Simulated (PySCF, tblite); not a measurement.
# C₅H₉GeNO₂: geometry, infrared bands and NMR shifts

Aim: predict the infrared bands and NMR shifts of C₅H₉GeNO₂ (`C#[C][Ge@H]([NH2])[O]CC(C)=O`).

Programs: tblite 0.8.0 and PySCF 2.14.0, with density-fitted response routines of our own. Each step states its level of theory. These are calculated values for one molecule in the gas phase, unless marked as measured. Atoms are numbered from 0 throughout.

### Step 1. Starting geometry

18 atoms, charge 0, multiplicity 1; geometry from: force field or distance geometry start.

Bonds of the start (Å): C0–C1 1.20, C1–Ge2 1.90, Ge2–N3 1.87, Ge2–O4 1.78, O4–C5 1.38, C5–C6 1.50, C6–C7 1.48, C6–O8 1.23, C0–H9 1.05, Ge2–H10 1.55, N3–H11 1.07, N3–H12 1.04, C5–H13 1.09, C5–H14 1.14, C7–H15 1.13, C7–H16 1.12, C7–H17 1.11.

### Step 2. Relaxing the molecule with GFN2-xTB

Job settings and geometry (Å):

```
{"job": {"kind": "relax", "xc": "GFN2-xTB", "basis": "xTB"}, "charge": 0, "multiplicity": 1}
C      2.936000     2.026800    -0.708800
C      2.470000     0.970900    -0.368800
Ge     1.796000    -0.711000     0.213600
N      2.184500    -1.991700    -1.094000
O      0.058000    -0.643200     0.600600
C     -0.717600     0.097500    -0.274200
C     -2.122200     0.008100     0.251600
C     -3.256400     0.690600    -0.417400
O     -2.377500    -0.638700     1.262600
H      3.331800     2.960900    -0.997600
H      2.522300    -1.074300     1.535800
H      1.646300    -2.898000    -0.909300
H      3.195200    -2.256000    -1.078200
H     -0.698100    -0.245600    -1.308800
H     -0.361000     1.176400    -0.204400
H     -4.203800     0.202400    -0.049900
H     -3.130000     0.547600    -1.522000
H     -3.282000     1.783500    -0.207300
```

Command:

```sh
$ OMP_NUM_THREADS=1 python probes_run.py task.json out
```

This one command runs all jobs of the session in turn.

Standard output:

```text
step      E/eV     max force
  0    -766.66786    2.576
  1    -766.86897    2.737
  2    -766.95183    1.212
  3    -766.99587    0.825
  4    -767.01025    1.857
  5    -767.04672    0.452
  6    -767.06246    0.484
  7    -767.08057    0.381
  8    -767.08907    0.209
  9    -767.10124    0.318
 10    -767.11464    0.446
 11    -767.12712    0.366
 12    -767.13485    0.182
 13    -767.13942    0.189
 14    -767.14325    0.197
 15    -767.14701    0.153
 16    -767.14990    0.115
 17    -767.15194    0.097
 18    -767.15365    0.119
 19    -767.15517    0.087
 20    -767.15640    0.090
 21    -767.15749    0.081
 22    -767.15854    0.094
 23    -767.15960    0.103
 24    -767.16068    0.085
 25    -767.16186    0.088
 26    -767.16331    0.105
 27    -767.16508    0.109
 28    -767.16704    0.111
 29    -767.16906    0.116
 30    -767.17127    0.122
 31    -767.17394    0.133
 32    -767.17680    0.156
 33    -767.17895    0.136
 34    -767.18019    0.100
 35    -767.18119    0.098
 36    -767.18239    0.093
 37    -767.18387    0.127
 38    -767.18555    0.138
 39    -767.18713    0.103
 40    -767.18827    0.076
 41    -767.18892    0.070
 42    -767.18940    0.082
 43    -767.18989    0.065
 44    -767.19075    0.050
 45    -767.19121    0.051
 46    -767.19182    0.051
 47    -767.19237    0.059
 48    -767.19315    0.079
 49    -767.19401    0.091
 50    -767.19475    0.057
 51    -767.19520    0.053
 52    -767.19559    0.049
 53    -767.19607    0.067
 54    -767.19662    0.069
 55    -767.19711    0.059
 56    -767.19747    0.049
 57    -767.19776    0.040
 58    -767.19803    0.048
 59    -767.19828    0.033
 60    -767.19850    0.042
 61    -767.19872    0.045
 62    -767.19894    0.042
 63    -767.19918    0.038
 64    -767.19937    0.028
 65    -767.19949    0.027
 66    -767.19957    0.026
 67    -767.19966    0.027
 68    -767.19978    0.027
 69    -767.19993    0.032
 70    -767.20006    0.033
 71    -767.20017    0.027
 72    -767.20028    0.020
 73    -767.20038    0.024
 74    -767.20048    0.021
 75    -767.20056    0.023
 76    -767.20069    0.034
 77    -767.20094    0.050
 78    -767.20137    0.071
 79    -767.20193    0.080
 80    -767.20242    0.058
 81    -767.20277    0.050
 82    -767.20310    0.054
 83    -767.20365    0.077
 84    -767.20445    0.104
 85    -767.20528    0.071
 86    -767.20598    0.098
 87    -767.20668    0.079
 88    -767.20751    0.074
 89    -767.20853    0.121
 90    -767.20980    0.152
 91    -767.21063    0.134
 92    -767.21178    0.104
 93    -767.21330    0.116
 94    -767.21510    0.081
 95    -767.21643    0.475
 96    -767.21690    0.147
 97    -767.21917    0.115
 98    -767.22058    0.308
 99    -767.22323    0.203
100    -767.22474    0.316
101    -767.22735    0.232
102    -767.22879    0.110
103    -767.23017    0.191
104    -767.23194    0.185
105    -767.24104    0.287
106    -767.24705    0.305
107    -767.24057    0.758
108    -767.26274    0.274
109    -767.27318    0.424
110    -767.29681    0.861
111    -767.31508    0.891
112    -767.34989    1.086
113    -767.38613    0.587
114    -767.39440    2.720
115    -767.42493    1.082
116    -767.40098    2.190
117    -767.47886    0.467
118    -767.47605    1.321
119    -767.50289    0.321
120    -767.51154    0.283
121    -767.52470    0.357
122    -767.53313    0.303
123    -767.54053    0.784
124    -767.54586    0.384
125    -767.55132    0.149
126    -767.55551    0.122
127    -767.55941    0.143
128    -767.56181    0.133
129    -767.56326    0.137
130    -767.56520    0.109
131    -767.56717    0.137
132    -767.56850    0.113
133    -767.56932    0.073
134    -767.57040    0.082
135    -767.57145    0.069
136    -767.57237    0.063
137    -767.57301    0.066
138    -767.57348    0.056
139    -767.57393    0.047
140    -767.57448    0.049
141    -767.57500    0.060
142    -767.57554    0.086
143    -767.57612    0.102
144    -767.57682    0.109
145    -767.57760    0.103
146    -767.57841    0.090
147    -767.57925    0.076
148    -767.58020    0.075
149    -767.58120    0.066
150    -767.58218    0.094
151    -767.58301    0.106
152    -767.58408    0.088
153    -767.58536    0.078
154    -767.58632    0.062
155    -767.58683    0.044
156    -767.58716    0.034
157    -767.58739    0.041
158    -767.58766    0.049
159    -767.58795    0.051
160    -767.58822    0.043
161    -767.58844    0.038
162    -767.58864    0.031
163    -767.58883    0.027
164    -767.58900    0.024
165    -767.58914    0.027
166    -767.58931    0.027
167    -767.58951    0.026
168    -767.58970    0.028
169    -767.58986    0.023
170    -767.58999    0.027
171    -767.59014    0.027
172    -767.59031    0.024
173    -767.59043    0.023
174    -767.59051    0.028
175    -767.59058    0.030
176    -767.59069    0.033
177    -767.59084    0.036
178    -767.59103    0.036
179    -767.59126    0.036
180    -767.59158    0.049
181    -767.59207    0.061
182    -767.59269    0.074
183    -767.59332    0.066
184    -767.59389    0.050
185    -767.59435    0.045
186    -767.59482    0.047
187    -767.59518    0.043
188    -767.59539    0.022
189    -767.59549    0.024
190    -767.59556    0.026
191    -767.59564    0.031
192    -767.59573    0.022
193    -767.59578    0.031
194    -767.59582    0.013
195    -767.59585    0.006
```

Relaxation path: (not every step is listed)

```tsv
step	energy from step 0 (eV)	largest force (eV/Å)
0	0.0000	2.5760
1	-0.2011	2.7373
2	-0.2840	1.2119
3	-0.3280	0.8250
4	-0.3424	1.8569
5	-0.3789	0.4520
6	-0.3946	0.4841
7	-0.4127	0.3809
8	-0.4212	0.2087
26	-0.4955	0.1051
44	-0.5229	0.0499
62	-0.5311	0.0424
80	-0.5346	0.0577
98	-0.5527	0.3076
116	-0.7331	2.1898
134	-0.9025	0.0815
152	-0.9162	0.0875
170	-0.9221	0.0271
188	-0.9275	0.0217
190	-0.9277	0.0258
191	-0.9278	0.0310
192	-0.9279	0.0220
193	-0.9279	0.0307
194	-0.9280	0.0128
195	-0.9280	0.0062
```

Distances of close pairs at the start and the end, largest changes first:

```tsv
bond	before (Å)	after (Å)	change (Å)
N3–H11	1.070	1.010	-0.060
Ge2–N3	1.871	1.821	-0.050
C7–H15	1.127	1.087	-0.040
C5–H14	1.138	1.100	-0.039
Ge2–H10	1.552	1.514	-0.038
N3–H12	1.045	1.010	-0.035
C7–H16	1.121	1.086	-0.035
C7–H17	1.113	1.089	-0.024
```

The next job starts from the end point, and lists it.

### Step 3. Harmonic vibrations with GFN2-xTB

Job settings and geometry (Å):

```
{"job": {"kind": "ir", "xc": "GFN2-xTB", "basis": "xTB"}, "charge": 0, "multiplicity": 1}
C      4.175230     1.238860    -0.383187
C      3.119053     0.707010    -0.167779
Ge     1.459731    -0.182030     0.164017
N      1.444792    -1.618252    -0.956204
O      0.365240     1.098515    -0.431983
C     -0.994232     1.028041    -0.659762
C     -1.659644    -0.174958    -0.037526
C     -3.157288    -0.224911    -0.133818
O     -1.004343    -1.027577     0.511372
H      5.095909     1.713671    -0.574431
H      1.307894    -0.402776     1.653837
H      0.753275    -2.326885    -0.757143
H      2.341546    -2.065832    -1.077341
H     -1.195295     0.989007    -1.741396
H     -1.473991     1.935509    -0.264664
H     -3.511082    -1.241174     0.019921
H     -3.501294     0.155043    -1.091340
H     -3.574260     0.405057     0.651012
```

Standard output:

```text
mode    cm-1     km/mol
  1      40.0      6.67
  2      56.9      0.58
  3      70.2      5.18
  4      79.3      4.62
  5     110.2      2.29
  6     134.2      7.30
  7     160.7     12.06
  8     190.3     19.16
  9     211.1     28.52
 10     277.8     12.49
 11     280.7     19.74
 12     283.2      3.12
 13     429.6      2.78
 14     449.1     30.85
 15     463.8     68.00
 16     496.4     63.52
 17     545.6    223.24
 18     622.4     72.79
 19     642.3     51.24
 20     661.4     84.66
 21     665.4     18.48
 22     674.9     58.36
 23     714.9    111.59
 24     794.2    148.34
 25     826.1      1.15
 26     861.1      0.78
 27     997.5     31.91
 28    1025.6     18.00
 29    1115.8    233.53
 30    1181.2     48.60
 31    1199.1      3.47
 32    1288.1     16.94
 33    1369.0     39.71
 34    1426.0      5.65
 35    1446.4     14.40
 36    1453.8     10.49
 37    1487.4     42.15
 38    1754.1    311.21
 39    1848.4    412.11
 40    2192.8     20.99
 41    2839.3     29.95
 42    2871.7     49.25
 43    3016.0      2.86
 44    3048.6      3.54
 45    3056.4     11.43
 46    3339.4      1.22
 47    3432.1      0.77
 48    3462.8      2.35
```

Which atoms move in the most intense modes:

```tsv
cm⁻¹	km/mol	atoms
546	223.2	N3 51 %, H11 17 %, H12 13 %, Ge2 12 %
622	72.8	H10 87 %
661	84.7	H12 31 %, N3 29 %, H11 23 %
715	111.6	H10 76 %, H9 12 %
794	148.3	H11 42 %, H12 38 %, N3 12 %
1116	233.5	C5 42 %, O4 35 %
1754	311.2	C6 61 %, O8 36 %
1848	412.1	H10 98 %
```

### Step 4. NMR shieldings: PBE0/pcSseg-1

Same as in step 3 but for these lines:

```diff
@@ -1,2 +1,2 @@
-{"job": {"kind": "ir", "xc": "GFN2-xTB", "basis": "xTB"}, "charge": 0, "multiplicity": 1}
+{"job": {"kind": "nmr", "xc": "PBE0", "basis": "pcSseg-1"}, "charge": 0, "multiplicity": 1}
 C      4.175230     1.238860    -0.383187
```

Level: GIAO PBE0/pcSseg-1 NMR shielding, non-relativistic, gas phase.

Standard output:

```text
coarse grid: 71048 points
cycle   1  E = -2476.8559878807  dE =  6.306e-01  |g| = 1.391e+00  |ddm| = 4.122e+00
cycle   2  E = -2476.3375839961  dE =  5.184e-01  |g| = 2.159e+00  |ddm| = 2.647e+00
cycle   3  E = -2477.1011843216  dE = -7.636e-01  |g| = 3.921e-01  |ddm| = 1.965e+00
cycle   4  E = -2477.1268228620  dE = -2.564e-02  |g| = 1.161e-01  |ddm| = 3.214e-01
cycle   5  E = -2477.1286195931  dE = -1.797e-03  |g| = 4.480e-02  |ddm| = 1.086e-01
cycle   6  E = -2477.1289982055  dE = -3.786e-04  |g| = 9.493e-03  |ddm| = 3.871e-02
cycle   7  E = -2477.1290108217  dE = -1.262e-05  |g| = 4.878e-03  |ddm| = 8.732e-03
cycle   8  E = -2477.1290161806  dE = -5.359e-06  |g| = 1.265e-03  |ddm| = 3.859e-03
final grid: 150840 points
cycle   9  E = -2477.1290368037  dE =  1.184e-06  |g| = 2.605e-03  |ddm| = 3.564e-03
cycle  10  E = -2477.1290302219  dE =  6.582e-06  |g| = 5.779e-03  |ddm| = 5.716e-03
cycle  11  E = -2477.1290384310  dE = -8.209e-06  |g| = 3.076e-04  |ddm| = 3.851e-03
cycle  12  E = -2477.1290384475  dE = -1.657e-08  |g| = 4.895e-05  |ddm| = 2.560e-04
cycle  13  E = -2477.1290384480  dE = -4.716e-10  |g| = 1.026e-05  |ddm| = 4.302e-05
converged SCF energy = -2477.1290384480

GIAO shielding tensors (ppm)
atom      isotropic    diamagn.    paramagn.     s11        s22        s33       span
  0 C       90.563     260.438    -169.875      5.038      8.266    258.384    253.346
  1 C       94.641     267.406    -172.765     -5.834     -2.931    292.688    298.522
  2 Ge    1367.144    2753.208   -1386.064   1231.265   1379.225   1490.943    259.678
  3 N      240.275     318.969     -78.694    201.006    251.266    268.552     67.546
  4 O      300.564     402.776    -102.212    238.918    311.652    351.122    112.204
  5 C      111.505     247.451    -135.946     81.467     97.146    155.902     74.436
  6 C      -33.832     254.471    -288.303   -118.001    -83.347     99.851    217.852
  7 C      160.772     251.178     -90.407    140.366    148.959    192.990     52.624
  8 O     -269.869     407.053    -676.922   -784.949   -385.128    360.470   1145.419
  9 H       30.164      33.552      -3.388     24.673     24.801     41.017     16.344
 10 H       25.388      28.371      -2.982     18.832     20.538     36.795     17.963
 11 H       31.050      33.103      -2.054     22.792     28.149     42.209     19.416
 12 H       31.234      29.203       2.031     23.212     27.040     43.449     20.237
 13 H       26.850      30.361      -3.511     21.768     25.649     33.134     11.367
 14 H       26.786      30.300      -3.514     21.480     25.895     32.985     11.505
 15 H       29.623      27.864       1.759     25.785     28.149     34.935      9.149
 16 H       29.496      28.298       1.198     25.983     29.504     33.002      7.019
 17 H       29.617      27.810       1.807     26.513     27.725     34.614      8.101
```

It took 1.8 min on 1 thread of Arm Neoverse N1, shared host; peak memory 0.98 GiB.

Shifts follow as δ = σ(reference) − σ, with reference shieldings (ppm) from runs at the same level and on the same kind of geometry: 1H TMS 31.72, 13C TMS 186.9, 15N NH3 267.7, 17O H2O 336.1, 73Ge GeMe4 1331. The references are single molecules in the gas phase, so shifts against H2O, NH3, PH3, H3PO4 or CFCl3 are not on the usual liquid scales and can be off by tens of ppm. Atoms listed in one row are averaged.

```tsv
atoms	environment	σ (ppm)	δ (ppm)
C6	ketone carbonyl carbon	-33.8	220.8
C0	terminal alkyne carbon	90.6	96.4
C1	alkyne carbon	94.6	92.3
C5	sp3 CH2 bonded to O, α to a carbonyl	111.5	75.4
C7	methyl carbon α to a carbonyl	160.8	26.2
H10	hydrogen on a germanium bonded to C, N, O	25.39	6.33
H14	hydrogen on an sp3 CH2 bonded to O, α to a carbonyl	26.79	4.93
H13	hydrogen on an sp3 CH2 bonded to O, α to a carbonyl	26.85	4.87
H15, H16, H17	hydrogen on a methyl carbon α to a carbonyl	29.58	2.14
H9	hydrogen on a terminal alkyne carbon	30.16	1.55
H11, H12	hydrogen on a nitrogen bonded to Ge	31.14	0.58
Ge2	germanium bonded to C, N, O, H	1367	-36
N3	nitrogen bonded to Ge, 2 H	240.3	27.5
O8	ketone oxygen	-269.9	605.9
O4	oxygen bonded to C, Ge	300.6	35.5
```

The run also stored atomic charges by several schemes (e):

```tsv
atoms	Mulliken	IAO	Hirshfeld	ESP fit
C0	-0.32	-0.20	-0.10	-0.31
C1	-0.13	-0.31	-0.16	-0.21
Ge2	1.15	1.10	0.46	0.73
N3	-0.67	-0.81	-0.33	-0.89
O4	-0.73	-0.61	-0.25	-0.43
C5	0.16	-0.09	-0.01	0.00
C6	0.09	0.39	0.18	0.69
C7	-0.25	-0.48	-0.12	-0.62
O8	-0.40	-0.40	-0.18	-0.48
```

Mayer bond orders: C0–C1 2.69, C1–Ge2 0.75, Ge2–N3 0.95, Ge2–O4 0.76, O4–C5 0.97, C5–C6 0.96, C6–C7 1.01, C6–O8 1.90.

Orbitals, density, ELF and potential are computed afterwards from the orbital file.

Frontier orbitals at PBE0/pcSseg-1, with the share of their density that lies nearest to each atom:

```tsv
orbital	energy (eV)	lies on
HOMO	-7.17	N3 58 %; H10 12 %; H11, H12 about 7 % each
LUMO	-0.93	C6 47 %; O8 28 %; H13, H17 about 6 % each
```

ELF in a plane through or near 8 of the atoms.

Ten even steps from '0' (0.00) to '9' (1.00):
```
0000000000000000000000000000
0000000000000000000000000000
0000000000000000000000000000
0000000000000001310000000000
0000000100000008980000000000
0003853441015309990000000000
0008996663038719990000000000
0009992776138473720220000000
0005984717527666843662000000
0000367818314616657162000000
0000146778151103248263000000
0000034442121136745998100000
0000001000575036611999100000
0000000003677303410896000000
0000000016658800100120000000
0000000003217810000000000000
0000000000002400000000000000
0000000000000000000000000000
0000000000000000000000000000
0000000000000000000000000000
```
The map spans 15.6 Å across and 9.9 Å up, centred on the molecule. Atoms in the plane (x, y in Å): C0 (-4.2, 1.0), C1 (-3.2, 0.5), O4 (-0.4, 1.1), C6 (1.7, -0.1), C7 (3.2, 0.0), H9 (-5.2, 1.4), H14 (1.3, 2.0), H15 (3.6, -1.0).

On the surface of density 0.002 e/bohr³ the electrostatic potential runs from -1.77 V near O4 to 1.33 V near H16.

### Step 5. What came out

| quantity | value |
| --- | --- |
| strongest single infrared mode (GFN2-xTB) | 1848 cm⁻¹, 412 km/mol |
| zero-point energy (GFN2-xTB) | 79.5 kcal/mol |
| 13C shifts against TMS (PBE0/pcSseg-1) | 220.8, 96.4, 92.3, 75.4, 26.2 ppm |
| 1H shifts against TMS (PBE0/pcSseg-1, means over atoms taken as alike) | 6.33, 4.93, 4.87, 2.14, 1.55, 0.58 ppm |
| 73Ge shifts against GeMe4 (PBE0/pcSseg-1) | -36 ppm |
| 15N shifts against NH3 (PBE0/pcSseg-1) | 27.5 ppm |
| 17O shifts against H2O (PBE0/pcSseg-1) | 605.9, 35.5 ppm |
| surface potential, least and greatest | -1.77 V and 1.33 V |

In words: Over 195 steps the energy fell by 0.928 eV; of the close pairs, N3–H11 changed most, 1.070 to 1.010 Å. No mode is imaginary among the 48: a minimum at this level. The strongest single mode, at 1848 cm⁻¹, moves mainly H10. GFN2-xTB is a fitted tight-binding method: band positions and strengths are rough. Its intensities can rank the bands wrongly. C6 (ketone carbonyl carbon) lies farthest downfield among carbon, at 220.8 ppm; the double bond to the heteroatom, with no lone-pair donor beside it, deshields it most. At PBE0/pcSseg-1: The largest span, 1145 ppm, is at O8, where the paramagnetic term is -677 ppm. At PBE0/pcSseg-1, counted by nearest atom on the grid, the HOMO lies on N3 58 %; H10 12 %, the LUMO on C6 47 %; O8 28 %. Spin-orbit coupling is left out, which matters for shieldings and couplings at and beside the heavy atoms.
